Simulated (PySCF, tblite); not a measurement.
# C₆H₁₁BO: geometry, infrared bands and NMR shifts

Aim: predict the infrared bands and NMR shifts of C₆H₁₁BO (`CBOCC1=CCC1`).

Computed with tblite 0.8.0 and PySCF 2.14.0, with density-fitted response routines of our own, on a single molecule in the gas phase. Atoms are numbered from 0 throughout.

## 1. Starting geometry

19 atoms, charge 0, multiplicity 1; geometry from: force field or distance geometry start.

Bonds of the start (Å): C0–B1 1.59, B1–O2 1.45, O2–C3 1.40, C3–C4 1.49, C4–C5 1.40, C5–C6 1.49, C6–C7 1.44, C7–C4 1.49, C0–H8 1.11, C0–H9 1.11, C0–H10 1.10, B1–H11 1.19, C3–H12 1.13, C3–H13 1.12, C5–H14 1.08, C6–H15 1.11, C6–H16 1.11, C7–H17 1.12, C7–H18 1.11.

## 2. Optimising the geometry with GFN2-xTB

Job settings and geometry (Å):

```
{"job": {"kind": "relax", "xc": "GFN2-xTB", "basis": "xTB"}, "charge": 0, "multiplicity": 1}
C      3.469700    -0.275000    -0.694500
B      2.493600     0.433700     0.346600
O      1.109800     0.724500     0.003800
C      0.291500    -0.348300     0.386900
C     -1.123700    -0.061700     0.032200
C     -1.797100     0.180600    -1.176600
C     -3.082900     0.345900    -0.447100
C     -2.391300     0.098700     0.791800
H      2.913600    -0.480500    -1.632700
H      3.829200    -1.228800    -0.266100
H      4.317300     0.393600    -0.911700
H      2.912200     0.740300     1.417900
H      0.326000    -0.505600     1.509800
H      0.591600    -1.296800    -0.129400
H     -1.498100     0.239900    -2.213800
H     -3.483500     1.379500    -0.515900
H     -3.812900    -0.448500    -0.709100
H     -2.703700    -0.860600     1.281200
H     -2.371100     0.978200     1.472200
```

On the command line:

```sh
OMP_NUM_THREADS=1 python probes_run.py task.json out
```

One launch serves the whole session: the jobs run in the order shown.

What it wrote:

```text
step      E/eV     max force
  0    -644.52472    3.999
  1    -644.93930    2.263
  2    -645.03130    0.785
  3    -645.08955    0.502
  4    -645.12396    0.301
  5    -645.13993    0.251
  6    -645.15542    0.252
  7    -645.16557    0.192
  8    -645.17054    0.128
  9    -645.17399    0.192
 10    -645.17830    0.232
 11    -645.18426    0.222
 12    -645.19156    0.214
 13    -645.19939    0.220
 14    -645.20824    0.235
 15    -645.22062    0.280
 16    -645.24010    0.346
 17    -645.26379    0.449
 18    -645.29111    0.536
 19    -645.31888    0.554
 20    -645.34356    0.603
 21    -645.36996    0.601
 22    -645.41797    0.572
 23    -645.49021    0.529
 24    -645.52383    0.475
 25    -645.55722    0.491
 26    -645.60145    0.545
 27    -645.64242    0.563
 28    -645.66798    0.350
 29    -645.68188    0.310
 30    -645.70008    0.315
 31    -645.71994    0.381
 32    -645.74647    0.511
 33    -645.78509    0.699
 34    -645.83955    0.709
 35    -645.89189    0.564
 36    -645.92974    0.402
 37    -645.94523    0.332
 38    -645.95578    0.317
 39    -645.96455    0.199
 40    -645.97281    0.187
 41    -645.97527    0.136
 42    -645.97721    0.074
 43    -645.97858    0.087
 44    -645.97992    0.096
 45    -645.98082    0.074
 46    -645.98148    0.053
 47    -645.98204    0.058
 48    -645.98260    0.063
 49    -645.98318    0.058
 50    -645.98382    0.060
 51    -645.98452    0.069
 52    -645.98517    0.057
 53    -645.98563    0.049
 54    -645.98597    0.044
 55    -645.98628    0.056
 56    -645.98663    0.061
 57    -645.98698    0.050
 58    -645.98730    0.040
 59    -645.98760    0.040
 60    -645.98791    0.039
 61    -645.98818    0.038
 62    -645.98839    0.032
 63    -645.98855    0.027
 64    -645.98872    0.032
 65    -645.98895    0.044
 66    -645.98922    0.051
 67    -645.98948    0.043
 68    -645.98968    0.029
 69    -645.98987    0.028
 70    -645.99008    0.030
 71    -645.99030    0.035
 72    -645.99051    0.032
 73    -645.99074    0.038
 74    -645.99100    0.045
 75    -645.99129    0.042
 76    -645.99156    0.032
 77    -645.99174    0.028
 78    -645.99185    0.022
 79    -645.99192    0.021
 80    -645.99197    0.016
 81    -645.99202    0.014
 82    -645.99206    0.014
 83    -645.99209    0.015
 84    -645.99213    0.013
 85    -645.99216    0.011
 86    -645.99219    0.016
 87    -645.99224    0.020
 88    -645.99231    0.020
 89    -645.99240    0.021
 90    -645.99252    0.021
 91    -645.99267    0.028
 92    -645.99283    0.037
 93    -645.99303    0.042
 94    -645.99330    0.042
 95    -645.99367    0.043
 96    -645.99415    0.052
 97    -645.99474    0.065
 98    -645.99536    0.064
 99    -645.99594    0.049
100    -645.99647    0.052
101    -645.99699    0.053
102    -645.99538    0.190
103    -645.99769    0.044
104    -645.99801    0.036
105    -645.99833    0.120
106    -645.99900    0.033
107    -645.99927    0.035
108    -645.99966    0.135
109    -646.00045    0.053
110    -646.00088    0.059
111    -646.00206    0.075
112    -646.00256    0.070
113    -646.00361    0.062
114    -646.00463    0.086
115    -646.00553    0.081
116    -646.00630    0.090
117    -646.00682    0.077
118    -646.00775    0.051
119    -646.00806    0.049
120    -646.00835    0.031
121    -646.00849    0.026
122    -646.00861    0.018
123    -646.00871    0.027
124    -646.00879    0.025
125    -646.00887    0.036
126    -646.00899    0.033
127    -646.00917    0.033
128    -646.00938    0.035
129    -646.00955    0.033
130    -646.00970    0.032
131    -646.00985    0.033
132    -646.01005    0.038
133    -646.01029    0.045
134    -646.00983    0.122
135    -646.01066    0.042
136    -646.01084    0.034
137    -646.01130    0.059
138    -646.01148    0.043
139    -646.01176    0.024
140    -646.01204    0.043
141    -646.01219    0.027
142    -646.01232    0.023
143    -646.01249    0.028
144    -646.01261    0.027
145    -646.01277    0.031
146    -646.01295    0.036
147    -646.01312    0.043
148    -646.01332    0.022
149    -646.01347    0.022
150    -646.01362    0.028
151    -646.01377    0.029
152    -646.01393    0.033
153    -646.01411    0.028
154    -646.01422    0.027
155    -646.01434    0.039
156    -646.01447    0.024
157    -646.01470    0.025
158    -646.01495    0.037
159    -646.01523    0.039
160    -646.01561    0.042
161    -646.00976    0.263
162    -646.01606    0.067
163    -646.01641    0.035
164    -646.01707    0.047
165    -646.01369    0.227
166    -646.01767    0.034
167    -646.01805    0.034
168    -646.01769    0.167
169    -646.01905    0.025
170    -646.01961    0.033
171    -646.01801    0.206
172    -646.02042    0.038
173    -646.02092    0.033
174    -646.01961    0.184
175    -646.02189    0.031
176    -646.02242    0.035
177    -646.02157    0.162
178    -646.02357    0.037
179    -646.02411    0.033
180    -646.02317    0.146
181    -646.02521    0.031
182    -646.02563    0.026
183    -646.02577    0.061
184    -646.02629    0.019
185    -646.02640    0.023
186    -646.02654    0.029
187    -646.02659    0.035
188    -646.02666    0.033
189    -646.02672    0.024
190    -646.02676    0.013
191    -646.02680    0.013
192    -646.02686    0.017
193    -646.02693    0.021
194    -646.02700    0.025
195    -646.02708    0.023
196    -646.02723    0.033
197    -646.02745    0.045
198    -646.02769    0.040
199    -646.02793    0.052
200    -646.02820    0.035
201    -646.02850    0.027
202    -646.02879    0.027
203    -646.02903    0.036
204    -646.02927    0.043
205    -646.02958    0.041
206    -646.03000    0.044
207    -646.03047    0.050
208    -646.03093    0.052
209    -646.03138    0.054
210    -646.03176    0.057
211    -646.03225    0.062
212    -646.03276    0.059
213    -646.03358    0.063
214    -646.03406    0.057
215    -646.03470    0.055
216    -646.03509    0.069
217    -646.03558    0.052
218    -646.03605    0.076
219    -646.03671    0.052
220    -646.03711    0.032
221    -646.03735    0.018
222    -646.03741    0.019
223    -646.03747    0.015
224    -646.03750    0.019
225    -646.03754    0.014
226    -646.03757    0.017
227    -646.03761    0.012
228    -646.03764    0.012
229    -646.03768    0.014
230    -646.03771    0.014
231    -646.03774    0.011
232    -646.03777    0.009
```

Along the way: (not every step is listed)

| step | energy from step 0 (eV) | largest force (eV/Å) |
| --- | --- | --- |
| 0 | 0.0000 | 3.9994 |
| 1 | -0.4146 | 2.2630 |
| 2 | -0.5066 | 0.7854 |
| 3 | -0.5648 | 0.5024 |
| 4 | -0.5992 | 0.3006 |
| 5 | -0.6152 | 0.2514 |
| 6 | -0.6307 | 0.2515 |
| 7 | -0.6409 | 0.1919 |
| 8 | -0.6458 | 0.1282 |
| 29 | -1.1572 | 0.3099 |
| 50 | -1.4591 | 0.0596 |
| 71 | -1.4656 | 0.0351 |
| 92 | -1.4681 | 0.0374 |
| 113 | -1.4789 | 0.0622 |
| 134 | -1.4851 | 0.1221 |
| 155 | -1.4896 | 0.0388 |
| 176 | -1.4977 | 0.0355 |
| 197 | -1.5027 | 0.0449 |
| 218 | -1.5113 | 0.0760 |
| 227 | -1.5129 | 0.0122 |
| 228 | -1.5129 | 0.0122 |
| 229 | -1.5130 | 0.0145 |
| 230 | -1.5130 | 0.0145 |
| 231 | -1.5130 | 0.0114 |
| 232 | -1.5131 | 0.0090 |

Distances of close pairs at the start and the end, largest changes first:

| bond | before (Å) | after (Å) | change (Å) |
| --- | --- | --- | --- |
| B1–O2 | 1.455 | 1.331 | -0.124 |
| C6–C7 | 1.440 | 1.551 | +0.111 |
| C4–C5 | 1.405 | 1.333 | -0.072 |
| C3–H12 | 1.134 | 1.099 | -0.036 |
| C7–H17 | 1.121 | 1.089 | -0.033 |
| C3–H13 | 1.121 | 1.097 | -0.024 |
| C7–H18 | 1.112 | 1.089 | -0.024 |
| C4–C7 | 1.486 | 1.509 | +0.023 |

The next job starts from the end point, and lists it.

## 3. Harmonic vibrations with GFN2-xTB

Job settings and geometry (Å):

```
{"job": {"kind": "ir", "xc": "GFN2-xTB", "basis": "xTB"}, "charge": 0, "multiplicity": 1}
C      2.231684     0.478480    -0.824131
B      2.121390     0.313259     0.754655
O      1.272135    -0.505430     1.370174
C      0.326785    -1.335392     0.718020
C     -0.771329    -0.549250     0.088740
C     -1.360740    -0.524821    -1.106300
C     -2.313831     0.578950    -0.737517
C     -1.625904     0.559495     0.652187
H      1.359274     1.002948    -1.212401
H      2.257024    -0.484893    -1.332153
H      3.110596     1.039095    -1.127918
H      2.800960     0.921324     1.497194
H     -0.085222    -1.993705     1.495144
H      0.818556    -1.953749    -0.043431
H     -1.234381    -1.081955    -2.016673
H     -2.192732     1.505761    -1.296516
H     -3.366343     0.299551    -0.728953
H     -2.269423     0.270429     1.481360
H     -1.088303     1.469151     0.914132
```

What it wrote:

```text
mode    cm-1     km/mol
  1      15.9      0.79
  2      31.7      0.25
  3      77.9      0.34
  4     124.0      2.42
  5     192.7      0.07
  6     264.6      1.55
  7     298.8      1.76
  8     359.9      3.71
  9     454.8      1.91
 10     535.4      5.53
 11     614.3      7.03
 12     713.1      8.45
 13     745.5     10.11
 14     827.4      1.55
 15     848.1      2.43
 16     898.8    113.01
 17     928.0      3.17
 18     944.5      4.18
 19     955.9     28.03
 20     976.1     20.23
 21     991.6      1.26
 22    1007.4      0.07
 23    1027.7      0.30
 24    1059.9      0.21
 25    1115.1     59.91
 26    1124.4      0.59
 27    1169.8      1.59
 28    1202.4      3.49
 29    1206.3      8.39
 30    1227.5      7.83
 31    1287.9     81.02
 32    1291.4     23.78
 33    1345.6    239.90
 34    1388.6     34.41
 35    1449.0      2.85
 36    1451.0      0.87
 37    1465.3      2.09
 38    1495.2      2.41
 39    1501.5      1.18
 40    1711.6      3.77
 41    2588.8    187.62
 42    2889.2     30.07
 43    2906.8     38.53
 44    2980.7      3.33
 45    3000.3     57.44
 46    3001.6     58.33
 47    3005.3     35.47
 48    3007.8     37.41
 49    3018.5     21.41
 50    3053.4     40.04
 51    3121.0     46.45
```

The strongest bands and the atoms that carry them (share of the mass-weighted mode):

| cm⁻¹ | km/mol | atoms |
| --- | --- | --- |
| 899 | 113.0 | B1 26 %, H8 23 %, H11 21 %, C0 13 % |
| 1115 | 59.9 | H11 49 %, O2 26 %, C3 13 % |
| 1288 | 81.0 | H12 23 %, H13 23 %, C3 22 %, B1 13 % |
| 1346 | 239.9 | B1 40 %, O2 28 %, H12 18 % |
| 2589 | 187.6 | H11 92 % |
| 3000 | 57.4 | H15 39 %, H17 39 %, H18 14 % |
| 3002 | 58.3 | H16 63 %, H15 20 % |
| 3121 | 46.5 | H14 92 % |

## 4. NMR shieldings: PBE0/pcSseg-1

The job, as its differences from that of step 3:

```diff
@@ -1,2 +1,2 @@
-{"job": {"kind": "ir", "xc": "GFN2-xTB", "basis": "xTB"}, "charge": 0, "multiplicity": 1}
+{"job": {"kind": "nmr", "xc": "PBE0", "basis": "pcSseg-1"}, "charge": 0, "multiplicity": 1}
 C      2.231684     0.478480    -0.824131
```

Method: GIAO PBE0/pcSseg-1 NMR shielding, non-relativistic, gas phase.

What it wrote:

```text
coarse grid: 15512 points
cycle   1  E = -334.7237995644  dE =  1.067e+00  |g| = 6.510e-01  |ddm| = 3.837e+00
cycle   2  E = -334.6527457390  dE =  7.105e-02  |g| = 9.101e-01  |ddm| = 1.252e+00
cycle   3  E = -334.8116840393  dE = -1.589e-01  |g| = 1.268e-01  |ddm| = 7.920e-01
cycle   4  E = -334.8146037789  dE = -2.920e-03  |g| = 3.957e-02  |ddm| = 1.147e-01
cycle   5  E = -334.8149420842  dE = -3.383e-04  |g| = 1.013e-02  |ddm| = 4.099e-02
cycle   6  E = -334.8149599607  dE = -1.788e-05  |g| = 5.677e-03  |ddm| = 1.412e-02
cycle   7  E = -334.8149678344  dE = -7.874e-06  |g| = 7.526e-04  |ddm| = 5.267e-03
final grid: 148760 points
cycle   8  E = -334.8725526148  dE = -4.084e-05  |g| = 1.209e-02  |ddm| = 3.566e-02
cycle   9  E = -334.8725223077  dE =  3.031e-05  |g| = 1.762e-02  |ddm| = 2.154e-02
cycle  10  E = -334.8725836879  dE = -6.138e-05  |g| = 1.872e-03  |ddm| = 1.290e-02
cycle  11  E = -334.8725844263  dE = -7.384e-07  |g| = 1.806e-04  |ddm| = 1.615e-03
cycle  12  E = -334.8725844319  dE = -5.641e-09  |g| = 7.089e-05  |ddm| = 2.197e-04
cycle  13  E = -334.8725844330  dE = -1.101e-09  |g| = 2.535e-05  |ddm| = 7.605e-05
cycle  14  E = -334.8725844332  dE = -1.239e-10  |g| = 9.405e-06  |ddm| = 2.874e-05
converged SCF energy = -334.8725844332

GIAO shielding tensors (ppm)
atom      isotropic    diamagn.    paramagn.     s11        s22        s33       span
  0 C      182.463     255.965     -73.502    168.497    186.260    192.632     24.135
  1 B       50.640     193.095    -142.455      0.656     52.132     99.132     98.476
  2 O      127.360     393.574    -266.214    -61.810     99.936    343.955    405.765
  3 C      119.058     243.223    -124.165     95.930    110.571    150.671     54.741
  4 C       31.031     260.792    -229.761    -78.466     33.883    137.677    216.143
  5 C       45.964     253.170    -207.206    -54.147     45.809    146.232    200.379
  6 C      158.337     256.141     -97.803    144.875    162.757    167.380     22.505
  7 C      156.224     248.640     -92.416    145.619    158.568    164.484     18.865
  8 H       31.526      34.503      -2.977     26.104     31.448     37.027     10.923
  9 H       31.468      32.895      -1.426     27.078     31.136     36.190      9.112
 10 H       31.084      29.830       1.254     27.526     28.037     37.689     10.164
 11 H       26.307      29.828      -3.521     24.369     25.989     28.563      4.193
 12 H       26.899      28.363      -1.464     23.091     26.518     31.090      7.999
 13 H       26.977      31.188      -4.211     24.501     26.614     29.816      5.315
 14 H       25.536      34.356      -8.821     24.131     25.068     27.408      3.277
 15 H       29.281      30.830      -1.549     25.835     27.498     34.509      8.674
 16 H       29.208      29.576      -0.368     25.680     26.977     34.966      9.286
 17 H       29.202      29.842      -0.640     25.619     27.378     34.609      8.991
 18 H       29.071      31.207      -2.137     26.250     27.973     32.989      6.738
```

Run time: 27 s. Hardware: 1 thread of Arm Neoverse V2, shared host; peak memory 0.86 GiB.

Shifts follow as δ = σ(reference) − σ, with reference shieldings (ppm) from runs at the same level and on the same kind of geometry: ¹H TMS 31.72, ¹³C TMS 186.9, ¹⁷O H2O 336.1, ¹¹B BF3·OEt2 100.1. The references are single molecules in the gas phase, so shifts against H2O, NH3, PH3, H3PO4 or CFCl3 are not on the usual liquid scales and can be off by tens of ppm. Atoms listed in one row are averaged.

| atoms | environment | σ (ppm) | δ (ppm) | δ scaled to CDCl3 |
| --- | --- | --- | --- | --- |
| C4 | fully substituted alkene carbon | 31.0 | 155.9 | 150.2 |
| C5 | alkene CH | 46.0 | 141.0 | 135.7 |
| C3 | allylic sp3 CH2 bonded to O | 119.1 | 67.9 | 64.3 |
| C7 | allylic sp3 CH2 | 156.2 | 30.7 | 28.0 |
| C6 | allylic sp3 CH2 | 158.3 | 28.6 | 26.0 |
| C0 | methyl carbon bonded to B | 182.5 | 4.5 | 2.4 |
| H14 | hydrogen on an alkene CH | 25.54 | 6.18 | 5.93 |
| H11 | hydrogen on a boron bonded to C, O | 26.31 | 5.41 | – |
| H12, H13 | hydrogen on an allylic sp3 CH2 bonded to O | 26.94 | 4.78 | 4.61 |
| H17, H18 | hydrogen on an allylic sp3 CH2 | 29.14 | 2.58 | 2.54 |
| H15, H16 | hydrogen on an allylic sp3 CH2 | 29.24 | 2.47 | 2.44 |
| H8, H9, H10 | hydrogen on a methyl carbon bonded to B | 31.36 | 0.36 | 0.44 |
| B1 | boron bonded to C, O, H | 50.6 | 49.4 | – |
| O2 | oxygen bonded to C, B | 127.4 | 208.7 | – |

The scaled column applies a straight-line fit of computed shieldings to shifts measured in CDCl3 (root-mean-square error 0.16 ppm for H, 1.9 ppm for C).

Charges from the same density, by scheme (e):

| atoms | Mulliken | IAO | Hirshfeld | ESP fit |
| --- | --- | --- | --- | --- |
| C0 | -0.55 | -0.60 | -0.20 | -0.77 |
| B1 | 0.38 | 0.27 | 0.18 | 0.75 |
| O2 | -0.48 | -0.36 | -0.16 | -0.45 |
| C3 | 0.22 | -0.07 | 0.01 | -0.08 |
| C4 | -0.30 | -0.01 | 0.00 | 0.03 |
| C5 | -0.14 | -0.17 | -0.05 | -0.19 |
| C6 | -0.17 | -0.26 | -0.07 | -0.16 |
| C7 | -0.14 | -0.26 | -0.07 | -0.15 |

Mayer bond orders: C0–B1 1.01, B1–O2 1.26, O2–C3 0.87, C3–C4 1.03, C4–C5 1.76, C5–C6 1.05, C6–C7 1.05, C7–C4 1.05.

Ring of atoms C4, C5, C6, C7: NICS(0) 0.0, NICS(1) -2.3, NICS(1)zz -0.8 ppm (means of both faces).

## 5. Results

```
                                                              quantity                                    value
                             strongest single infrared mode (GFN2-xTB)                    1346 cm⁻¹, 240 km/mol
                                          zero-point energy (GFN2-xTB)                            98.5 kcal/mol
                                ¹³C shifts against TMS (PBE0/pcSseg-1)  155.9, 141.0, 67.9, 30.7, 28.6, 4.5 ppm
¹H shifts against TMS (PBE0/pcSseg-1, means over atoms taken as alike)   6.18, 5.41, 4.78, 2.58, 2.47, 0.36 ppm
                           ¹¹B shifts against BF3·OEt2 (PBE0/pcSseg-1)                                 49.4 ppm
                                ¹⁷O shifts against H2O (PBE0/pcSseg-1)                                208.7 ppm
```

What this shows: The optimisation took 232 steps and gained 1.513 eV; among the close pairs (by a distance rule), B1–O2 changed most, from 1.455 to 1.331 Å. No mode is imaginary among the 51: a minimum at this level. The strongest single mode, at 1346 cm⁻¹, is carried by B1, O2, H12. GFN2-xTB is a fitted tight-binding method: band positions and strengths are rough. Its intensities can rank the bands wrongly. The most deshielded hydrogen is H14 (hydrogen on an alkene CH), at 6.18 ppm: attached to an sp2 carbon and in the plane of the double bond. At PBE0/pcSseg-1: The largest span, 406 ppm, is at O2, where the paramagnetic term is -266 ppm.
